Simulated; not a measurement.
# One shape, several levels: SiSe (SMILES [Si][Se])

We compute a comparison of 6 runs (r2SCAN/STO-3G, r2SCAN0/STO-3G, revPBE/STO-3G, UMP2/STO-3G, BCCD(T)/STO-3G, CCSD/STO-3G) of SiSe. 

The calculation is run with an electronic-structure code.

53 further runs of the same task are left out: 13 that didn't finish, 40 set aside as unsound or not needed.

**1. The system as given**

SiSe: 2 atoms, total charge 0, spin state singlet. As SMILES, `[Si][Se]`. The Se2–Si1 distance was set to 3.093 Å, away from the relaxed value.

Bond lengths: Si1–Se2 3.093 Å.

**2. The energy at r2SCAN/STO-3G (run 1)**

molecule.yaml

```yaml
crystal:
  periodic: [false, false, false]
  atoms:
    - {symbol: Si, position_ang: [0.000000, 0.000000, -0.999410]}
    - {symbol: Se, position_ang: [-0.000000, -0.000000, 2.093090]}
basis:
  gaussian: {orbitals: STO-3G}
accuracy: high
hamiltonian: {xc: {name: r2SCAN}}
```

On the command line:

```sh
$ dft run molecule.yaml --threads 1 --pin off --max-ram 3480MiB --events-out events.jsonl --progress --plain --runs-dir runs
```

What it wrote:

```text
Warning: RAYON_NUM_THREADS=1 ignored (pool sized by the plan → 1); use --threads N
Functional definition: r2SCAN
  name "r2SCAN"
  parameter k0 = 0.174
  parameter k1 = 0.065
  parameter a1 = 4.9479
  exchange = r2scan_x(k0 = k0, k1 = k1, a1 = a1)
  correlation = r2scan_c
344 factors; integrals over basis functions are off by at most 8.0e-9 eV
mean field evaluation 1: about -72389.7845 eV, gradient 2.8e1 eV
mean field evaluation 2: about -72271.0403 eV, gradient 4.0e1 eV
mean field evaluation 4: about -72386.9393 eV, gradient 2.5e1 eV
mean field evaluation 8: about -72405.6294 eV, gradient 7.7e-3 eV
mean field evaluation 16: about -72394.7878 eV, gradient 2.7e1 eV
mean field evaluation 32: about -72395.5615 eV, gradient 4.5e1 eV
mean field evaluation 64: about -72404.9510 eV, gradient 1.8e0 eV
mean field evaluation 96: about -72404.9755 eV, gradient 2.8e0 eV
mean field -72405.59142481 eV, -2660.8564065891 hartree, gradient 1.4e-8 eV, S^2 0.000000; 4 other end points of the search recorded, 0 dependent functions left out
reference -72405.59142513 eV, -2660.8564066010 hartree; 24, 24 occupied and 3, 3 virtual orbitals, 344 factors
Total energy: -72405.59142513 eV, -2660.8564066010 hartree
```

It took 8.1 s on 1 thread of Arm Neoverse V1, shared host; peak memory 0.13 GiB.

**3. The energy at r2SCAN0/STO-3G (run 2)**

run.yaml

```yaml
crystal:
  periodic: [false, false, false]
  atoms:
    - {symbol: Si, position_ang: [0.000000, 0.000000, -0.999410]}
    - {symbol: Se, position_ang: [-0.000000, -0.000000, 2.093090]}
basis:
  gaussian:
    orbitals: STO-3G
magnetization:
  spin_polarized: false
hamiltonian:
  xc: {name: r2SCAN0}
accuracy: high
```

On the command line:

```sh
$ dft run run.yaml --threads 1 --pin off --max-ram 3480MiB --events-out events.jsonl --progress --plain --runs-dir runs
```

What it wrote:

```text
Warning: RAYON_NUM_THREADS=1 ignored (pool sized by the plan → 1); use --threads N
Functional definition: r2SCAN0
  name "r2SCAN0"
  parameter a = 0.25
[... 3 set-up lines as earlier in the session ...]
  exchange = (1 - a)*r2scan_x(k0 = k0, k1 = k1, a1 = a1) + a*exact_x
[... 1 set-up line as earlier in the session ...]
344 factors; integrals over basis functions are off by at most 8.0e-9 eV
mean field evaluation 1: about -72391.7646 eV, gradient 2.7e1 eV
mean field evaluation 2: about -72275.0391 eV, gradient 4.4e1 eV
mean field evaluation 4: about -72389.7381 eV, gradient 2.5e1 eV
mean field evaluation 8: about -72406.6979 eV, gradient 3.0e-2 eV
mean field evaluation 16: about -72402.7878 eV, gradient 2.5e1 eV
mean field -72406.67412630 eV, -2660.8961951351 hartree, gradient 8.7e-9 eV, S^2 0.000000; 1 other end points of the search recorded, 0 dependent functions left out
reference -72406.67412656 eV, -2660.8961951446 hartree; 24, 24 occupied and 3, 3 virtual orbitals, 344 factors
Total energy: -72406.67412656 eV, -2660.8961951446 hartree
```

Wall time 3.3 s (1 thread of Arm Neoverse V1, shared host); peak memory 0.13 GiB.

Runs 3 to 5 aren't shown in full; the table further down has their settings and results.

**4. The energy at CCSD/STO-3G (run 6)**

molecule.yaml

```yaml
basis:
  gaussian: {orbitals: STO-3G}
crystal:
  periodic: [false, false, false]
  atoms:
    - {symbol: Si, position_ang: [0.000000, 0.000000, -0.999410]}
    - {symbol: Se, position_ang: [-0.000000, -0.000000, 2.093090]}
correlation: {method: ccsd, frozen_orbitals: {Se: 9, Si: 5}}
accuracy: high
scf: {omitted_lower_state_checks: [cluster_reference, increment]}
```

On the command line:

```sh
$ dft run molecule.yaml --threads 1 --pin off --max-ram 3480MiB --events-out events.jsonl --progress --plain --runs-dir runs
```

What it wrote:

```text
Warning: RAYON_NUM_THREADS=1 ignored (pool sized by the plan → 1); use --threads N
[... 16 lines left out ...]
14 core orbitals not correlated: weight in the atoms' cores, before any rotation towards them, 1.000 or more for the frozen orbitals, at most 0.000 for the correlated occupied ones
[... 43 lines left out ...]
Total energy: -72354.01136934 eV, -2658.9608745130 hartree
Checks for a lower state left out: cluster_reference, increment
```

It took 0.68 s on 1 thread of Arm Neoverse V1, shared host.

**5. All runs side by side**

```
run           level  frozen core orbitals   energy (Eh)  wall time
  1   r2SCAN/STO-3G                     –  -2660.856407      8.1 s
  2  r2SCAN0/STO-3G                     –  -2660.896195      3.3 s
  3   revPBE/STO-3G                     –  -2660.532614      3.9 s
  4     UMP2/STO-3G                    14  -2659.031372      2.1 s
  5  BCCD(T)/STO-3G                    14  -2658.960136     0.85 s
  6     CCSD/STO-3G                    14  -2658.960875     0.68 s
```

**6. What came out**

```
                                           quantity           value
                                run 6: total energy  -2658.96087 Eh
run 6: correlation energy (14 core orbitals frozen)       -47.6 mEh
                               run 6: T1 diagnostic           0.049
```

Totals of different functionals can't be ranked against each other. In run 6 the T1 diagnostic is large, so a single reference may not serve. In runs 5, 6 the log says that unrestricted orbitals would lower the reference, so the values rest on an unstable closed-shell determinant (other closed-shell runs at this shape may share the fault). In runs 1, 2, 3, 4, 5, 6 the basis is minimal, so the values are rough. Spin contamination of the reference: run 4 ⟨S²⟩ = 1.61. Where it is this large, the reference is a mixture of spin states, and values that rest on it are in doubt. All runs together took 19 s, the longest 8.1 s.
